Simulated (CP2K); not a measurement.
# CHBrClF (bromochlorofluoromethane) at GFN1-xTB, part 2 of 2

CP2K 2026.2. The steps go on from the part before.

### 3 The distorted shape at the same level

The input, molecule.inp:

```
&GLOBAL
  PROJECT_NAME molecule
  RUN_TYPE ENERGY
  PRINT_LEVEL MEDIUM
&END GLOBAL

&FORCE_EVAL
  METHOD QS
  &DFT
    &QS
      METHOD XTB
      EPS_DEFAULT 1.0E-10
      &XTB
        GFN_TYPE TBLITE
        &TBLITE
          METHOD GFN1
        &END TBLITE
        CHECK_ATOMIC_CHARGES F
      &END XTB
    &END QS
    &POISSON
      PERIODIC NONE
      POISSON_SOLVER ANALYTIC
    &END POISSON
    ! SCF settings
    &SCF
      SCF_GUESS ATOMIC
      EPS_SCF 1.0E-06
      MAX_SCF 150
      ADDED_MOS 8
      &DIAGONALIZATION
        ALGORITHM STANDARD
      &END DIAGONALIZATION
      &MIXING
        METHOD DIRECT_P_MIXING
        ALPHA 0.4
      &END MIXING
    &END SCF
    ! extra output
    &PRINT
      &MOMENTS
        PERIODIC F
        REFERENCE COM
        MAX_MOMENT 1
      &END MOMENTS
      &MO ON
        ENERGIES T
        OCCUPATION_NUMBERS T
        NDIGITS 6
        &EACH
          QS_SCF 0
        &END EACH
        ADD_LAST NUMERIC
      &END MO
      &HIRSHFELD OFF
      &END HIRSHFELD
    &END PRINT
  &END DFT
  ! atoms, cell and kinds
  &SUBSYS
    ! box in angstrom
    &CELL
      ABC 18.7 18.4 18.5
      PERIODIC NONE
    &END CELL
    &COORD
      F     -0.576046    -0.127391     1.383348
      C     -0.057546    -0.190491     0.150348
      Cl     1.288954    -1.312591     0.129448
      Br    -1.440846    -0.705291    -1.099352
      H      0.406800     1.084900    -0.242500
    &END COORD
    &TOPOLOGY
      &CENTER_COORDINATES
      &END CENTER_COORDINATES
    &END TOPOLOGY
  &END SUBSYS
&END FORCE_EVAL
```

Launch:

```console
$ OMP_NUM_THREADS=1 cp2k.psmp molecule.inp > molecule.out
```

The program printed:

```text
CP2K| version string:                                       CP2K version 2026.2
 CP2K| Input file name                                              molecule.inp

 GLOBAL| Basis set file name                                           BASIS_SET
 GLOBAL| Potential file name                                           POTENTIAL
 GLOBAL| Coordinate file name                                      __STD_INPUT__
 GLOBAL| Method name                                                        CP2K
 GLOBAL| Project name                                                   molecule
 GLOBAL| Run type                                                         ENERGY
 GLOBAL| FFT library                                                       FFTW3
 GLOBAL| Diagonalization library                                       ScaLAPACK
 GLOBAL| Global print level                                               MEDIUM
 GLOBAL| Total number of message passing processes                             1
 GLOBAL| Number of threads for this process                                    1
 GLOBAL| CPU model name                                                  UNKNOWN

 CELL| Volume [angstrom^3]:                                          6365.480000
 CELL| Vector a [angstrom]:      18.700     0.000     0.000   |a| =    18.700000
 CELL| Vector b [angstrom]:       0.000    18.400     0.000   |b| =    18.400000
 CELL| Vector c [angstrom]:       0.000     0.000    18.500   |c| =    18.500000
 CELL| Angle (b,c), alpha [degree]:                                    90.000000
 CELL| Angle (a,c), beta  [degree]:                                    90.000000
 CELL| Angle (a,b), gamma [degree]:                                    90.000000
 CELL| Numerically orthorhombic:                                             YES
 CELL| Periodicity                                                          NONE

 GENERATE|  Preliminary Number of Bonds generated:                             0
 GENERATE|  Achieved consistency in connectivity generation.

                  #####   #####        #     #   #     #       #
                 #     # #     #      #    ##### #     #   # #####  ####
                 #     # #           #       #   ###   #       #   #    #
                 #     #  #####     #        #   #  #  #   #   #   ######
                 #   # #       #   #         #   #   # #   #   #   #
                 #    #  #     #  #          #   #  #  # # #   #    #   #
                  #### #  #####  #           #   ###   ##  #   #     ###

                                   GFN1-xTB
                                 Version 0.0

 xTB| Parameter file                                             xTB1_parameters
 xTB| Basis expansion STO-NG                                                   6
 xTB| Basis expansion STO-NG for Hydrogen                                      4
 xTB| Repulsive pair potential accuracy                               0.1000E-09
 xTB| Repulsive enhancement factor                                      0.000000
 xTB| Halogen interaction potential                                            T
 xTB| Halogen interaction potential cutoff radius                         20.000
 xTB| Nonbonded interactions                                                   F
 xTB| vdW potential type:                                              DFTD3(BJ)
 xTB| D3 Dispersion: Parameter                                         dftd3.dat
 xTB| Huckel constants ks kp kd                        1.850     2.250     2.000
 xTB| Huckel constants ksp k2sh                                  2.080     2.850
 xTB| Mataga-Nishimoto exponent                                            2.000
 xTB| Repulsion potential exponent                                         1.500
 xTB| Coordination number scaling kcn(s) kcn(p) kc     0.006    -0.003    -0.005
 xTB| Electronegativity scaling                                           -0.007
 xTB| Halogen potential scaling kxr kx2                          1.300     0.440
 xTB| SCC mixer:                                                       AUTO
 xTB| tblite accuracy:                                                 1.000E+00
 xTB| tblite SCC mixer damping:                                            0.400
 xTB| tblite SCC mixer iterations:                                           250
 xTB| tblite SCC mixer memory:                                               250
 xTB| tblite SCC mixer solver:                                         GVD
 xTB| tblite SCC mixer omega0:                                         1.000E-02
 xTB| tblite SCC mixer min weight:                                     1.000E+00
 xTB| tblite SCC mixer max weight:                                     1.000E+05
 xTB| tblite SCC mixer weight factor:                                  1.000E-02

 ATOMIC KIND INFORMATION

  1. Atomic kind: F                                     Number of atoms:       1

     Orbital Basis Set                                                 F _STO-6G

       Number of orbital shell sets:                                           2
       Number of orbital shells:                                               2
       Number of primitive Cartesian functions:                               12
       Number of Cartesian basis functions:                                    4
       Number of spherical basis functions:                                    4
       Norm type:                                                              3

     AE Potential information for                                       Fluorine
       Gaussian exponent of the core charge distribution:               3.858025
       Electronic configuration (s p d ...):                       2   5   0   0

[... 108 lines left out ...]
 PW_GRID| Information for grid number                                          1
 PW_GRID| Cutoff [a.u.]                                                      1.0
 PW_GRID| spherical cutoff:                                                   NO
 PW_GRID|   Bounds   1             -7       7                Points:          15
 PW_GRID|   Bounds   2             -7       7                Points:          15
 PW_GRID|   Bounds   3             -7       7                Points:          15
 PW_GRID| Volume element (a.u.^3)   12.73         Volume (a.u.^3)     42956.3888
 PW_GRID| Grid span                                                    FULLSPACE

 POISSON| Solver                                                        ANALYTIC
 POISSON| Periodicity                                                       NONE

 Extrapolation method: initial_guess

 Number of electrons:                                                         26
 Number of occupied orbitals:                                                 13
 Number of molecular orbitals:                                                28

 Number of orbital functions:                                                 28
 Number of independent orbital functions:                                     28

 SCF WAVEFUNCTION OPTIMIZATION

  Step     Update method      Time    Convergence         Total energy    Change
  ------------------------------------------------------------------------------
     1 TBLite/Diag 0.40E+00    0.0     1.08852676       -15.1488996685 -1.51E+01
     2 TBLite/Diag 0.40E+00    0.0     1.19802609       -15.5101100336 -3.61E-01
     3 TBLite/Diag 0.40E+00    0.0     0.27010271       -15.8701836881 -3.60E-01
     4 TBLite/Diag 0.40E+00    0.0     0.07136673       -15.8826054576 -1.24E-02
     5 TBLite/Diag 0.40E+00    0.0     0.00312798       -15.8825536262  5.18E-05
     6 TBLite/Diag 0.40E+00    0.0     0.01132898       -15.8826075338 -5.39E-05
     7 TBLite/Diag 0.40E+00    0.0     0.00464683       -15.8826546993 -4.72E-05
     8 TBLite/Diag 0.40E+00    0.0     0.00017872       -15.8826546540  4.53E-08
     9 TBLite/Diag 0.40E+00    0.0     0.00008257       -15.8826546930 -3.90E-08
    10 TBLite/Diag 0.40E+00    0.0     0.00006209       -15.8826547024 -9.45E-09
    11 TBLite/Diag 0.40E+00    0.0     0.00000381       -15.8826547025 -4.14E-11
    12 TBLite/Diag 0.40E+00    0.0     0.00000012       -15.8826547025 -3.91E-14

  *** SCF run converged in    12 steps ***

  Core Hamiltonian energy:                                    -15.92972233775992
  Repulsive potential energy:                                   0.02574807909829
  Electrostatic energy:                                         0.02293763654244
  Self-consistent dispersion energy:                            0.00000000000000
  Non-self consistent dispersion energy:                       -0.00161808033235
  Correction for halogen bonding:                               0.00000000000000
  Electronic entropic energy:                                  -0.00000000000000
  Fermi energy:                                                -0.31259806792469

  Total energy:                                               -15.88265470245154
  Total energy (extrapolated to T->0):                        -15.88265470245154

 MULLIKEN POPULATION ANALYSIS

  # Atom   Element   Kind        Atomic population                    Net charge
       1     F          1                 7.235538                     -0.235538
       2     C          2                 3.639222                      0.360778
       3     Cl         3                 7.088308                     -0.088308
       4     Br         4                 7.058397                     -0.058397
       5     H          5                 0.978535                      0.021465
 # Total charge                          26.000000                     -0.000000

 TB_DIPOLE| Dipole type                                             non-periodic
 TB_DIPOLE| Ref. Point [Bohr]      16.77821770      16.23493420      16.50111930
 TB_DIPOLE| Moment [a.u.]           0.17757475       0.26771111      -0.42334717
 TB_DIPOLE| Moment [Debye]          0.45134996       0.68045372      -1.07604107
 TB_DIPOLE| Derivative [a.u.]       0.00000000       0.00000000       0.00000000

 MO| EIGENVALUES AND OCCUPATION NUMBERS
 MO|
 MO|  Index      Eigenvalue [a.u.]        Eigenvalue [eV]             Occupation
 MO|      1              -0.936020             -25.470392               2.000000
 MO|      2              -0.890629             -24.235248               2.000000
 MO|      3              -0.746042             -20.300839               2.000000
[... 24 lines of this table left out ...]
 MO|     28               0.227039               6.178044               0.000000
 MO| Sum:                                                              26.000000
 MO| E(Fermi):           -0.312598 a.u.         -8.506226 eV
 MO| Band gap:            0.179307 a.u.          4.879179 eV

 ENERGY| Total FORCE_EVAL ( QS ) energy [hartree]            -15.882654702451543

 MEMORY| Estimated peak process memory [MiB]                                 143

 -------------------------------------------------------------------------------
 ----                             MULTIGRID INFO                            ----
 -------------------------------------------------------------------------------
 total grid count     :          4556              cutoff [a.u.]            1.00

 -------------------------------------------------------------------------------
 -                                                                             -
 -                                T I M I N G                                  -
 -                                                                             -
 -------------------------------------------------------------------------------
 SUBROUTINE                       CALLS  ASD         SELF TIME        TOTAL TIME
                                MAXIMUM       AVERAGE  MAXIMUM  AVERAGE  MAXIMUM
 CP2K                                 1  1.0    0.003    0.003    0.027    0.027
 qs_energies                          1  2.0    0.000    0.000    0.018    0.018
 scf_env_do_scf                       1  3.0    0.000    0.000    0.015    0.015
 scf_env_do_scf_inner_loop           12  4.0    0.001    0.001    0.015    0.015
 qs_scf_new_mos                      12  5.0    0.000    0.000    0.013    0.013
 calculate_dm_sparse                 13  6.0    0.000    0.000    0.008    0.008
 cp_dbcsr_plus_fm_fm_t               13  7.0    0.000    0.000    0.007    0.007
 dbcsr_multiply_generic              13  8.0    0.000    0.000    0.006    0.006
 qs_init_subsys                       1  2.0    0.002    0.002    0.005    0.005
 make_m2s                            26  9.0    0.000    0.000    0.003    0.003
 copy_dbcsr_to_fm                    25  6.4    0.000    0.000    0.003    0.003
 eigensolver                         13  6.0    0.000    0.000    0.002    0.002
 qs_diis_b_step                      11  6.0    0.000    0.000    0.002    0.002
 dbcsr_complete_redistribute         51  8.2    0.001    0.001    0.002    0.002
 init_scf_run                         1  3.0    0.000    0.000    0.002    0.002
 -------------------------------------------------------------------------------

 -------------------------------------------------------------------------------
```

Wall time 0.26 s (1 thread of Arm Neoverse V1, shared host).

### 4 Results

This closing draws on all 2 parts.

Level: GFN1-xTB.

| quantity | value |
| --- | --- |
| first shape: total energy | -15.91685 Eh |
| first shape: dipole moment (from atomic charges alone) | 1.47 D |
| first shape: HOMO energy | -12.51 eV |
| first shape: LUMO energy | -7.48 eV |
| first shape: HOMO–LUMO gap | 5.03 eV |
| distorted shape: total energy | -15.88265 Eh |
| distorted shape: dipole moment (from atomic charges alone) | 1.35 D |
| distorted shape: HOMO energy | -12.49 eV |
| distorted shape: LUMO energy | -7.61 eV |
| distorted shape: HOMO–LUMO gap | 4.88 eV |
| energy change with the C2–H5 bond stretched from 1.087 to 1.413 Å | 0.931 eV |

In words: With the C2–H5 bond stretched from 1.087 to 1.413 Å the energy rises by 0.93 eV (21.5 kcal/mol). The first shape isn't relaxed at this level, so the change isn't measured from a minimum. The dipole (first shape) comes from point charges on the atoms alone, without atomic dipoles, so it is partial. The dipole (distorted shape) comes from point charges on the atoms alone, without atomic dipoles, so it is partial.
